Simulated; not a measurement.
# MgSc: the cost of one run

Computed with an electronic-structure code (DFT PBE, scalar-relativistic, plane waves, PAW, unless a step's input says otherwise).

### 1 Starting point

It takes space group Pm-3m (No. 221, cubic). The conventional cell has a = 3.596 Å, b = 3.596 Å, c = 3.596 Å, α = 90.00°, β = 90.00°, γ = 90.00°. Around Mg (site symmetry m-3m) lie 8 Sc at 3.11 Å. Around Sc (site symmetry m-3m) lie 8 Mg at 3.11 Å.

Structure file:

```xyz
16
Lattice="7.1929 0.0000 0.0000 0.0000 0.0000 -7.1929 0.0000 7.1929 0.0000" Properties=species:S:1:pos:R:3 pbc="T T T"
Mg    0.0000    0.0000   -3.5965
Mg    0.0000    0.0000    0.0000
Mg    0.0000    3.5965   -3.5965
Mg    0.0000    3.5965    0.0000
Mg    3.5965    0.0000   -3.5965
Mg    3.5965    0.0000    0.0000
Mg    3.5965    3.5965   -3.5965
Mg    3.5965    3.5965    0.0000
Sc    1.7982    1.7982   -1.7982
Sc    1.7982    1.7982   -5.3947
Sc    1.7982    5.3947   -1.7982
Sc    1.7982    5.3947   -5.3947
Sc    5.3947    1.7982   -1.7982
Sc    5.3947    1.7982   -5.3947
Sc    5.3947    5.3947   -1.7982
Sc    5.3947    5.3947   -5.3947
```

It goes back to an entry of the Materials Project, which need not be the stable form.

No relaxation comes first: the listed cell is the starting point.

### 2 Reference: the perfect supercell

File input.yaml:

```yaml
crystal:
  lattice:
    - [7.19290248, 0.0, 0.0]
    - [0.0, 0.0, -7.19290248]
    - [0.0, 7.19290248, 0.0]
  atoms:
    - { symbol: Mg, position: [0.0, 0.5, 0.0] }
    - { symbol: Mg, position: [0.0, 0.0, 0.0] }
    - { symbol: Mg, position: [0.0, 0.5, 0.5] }
    - { symbol: Mg, position: [0.0, 0.0, 0.5] }
    - { symbol: Mg, position: [0.5, 0.5, 0.0] }
    - { symbol: Mg, position: [0.5, 0.0, 0.0] }
    - { symbol: Mg, position: [0.5, 0.5, 0.5] }
    - { symbol: Mg, position: [0.5, 0.0, 0.5] }
    - { symbol: Sc, position: [0.25, 0.25, 0.25] }
    - { symbol: Sc, position: [0.25, 0.75, 0.25] }
    - { symbol: Sc, position: [0.25, 0.25, 0.75] }
    - { symbol: Sc, position: [0.25, 0.75, 0.75] }
    - { symbol: Sc, position: [0.75, 0.25, 0.25] }
    - { symbol: Sc, position: [0.75, 0.75, 0.25] }
    - { symbol: Sc, position: [0.75, 0.25, 0.75] }
    - { symbol: Sc, position: [0.75, 0.75, 0.75] }
  symmetry: { detect: false }
basis:
  ecutwfc: 420
kpoints:
  mp_grid: { grid: [2, 2, 2], shift: [0.5, 0.5, 0.5] }
hamiltonian:
  xc: pbe
scf:
  occupations: { method: gaussian, width: 0.1 }
output:
  forces: true
  stress: true
  eigenvalues: true
```

Command:

```sh
$ dft run input.yaml --threads 4 --pin off --max-ram 5120MiB --backend cpu --events-out ev --progress --plain --runs-dir out
```

Q: Estimate wall time and peak memory on 4 threads of an Arm CPU, shared host.

About 6.8 s, with a peak of 0.92 GiB.
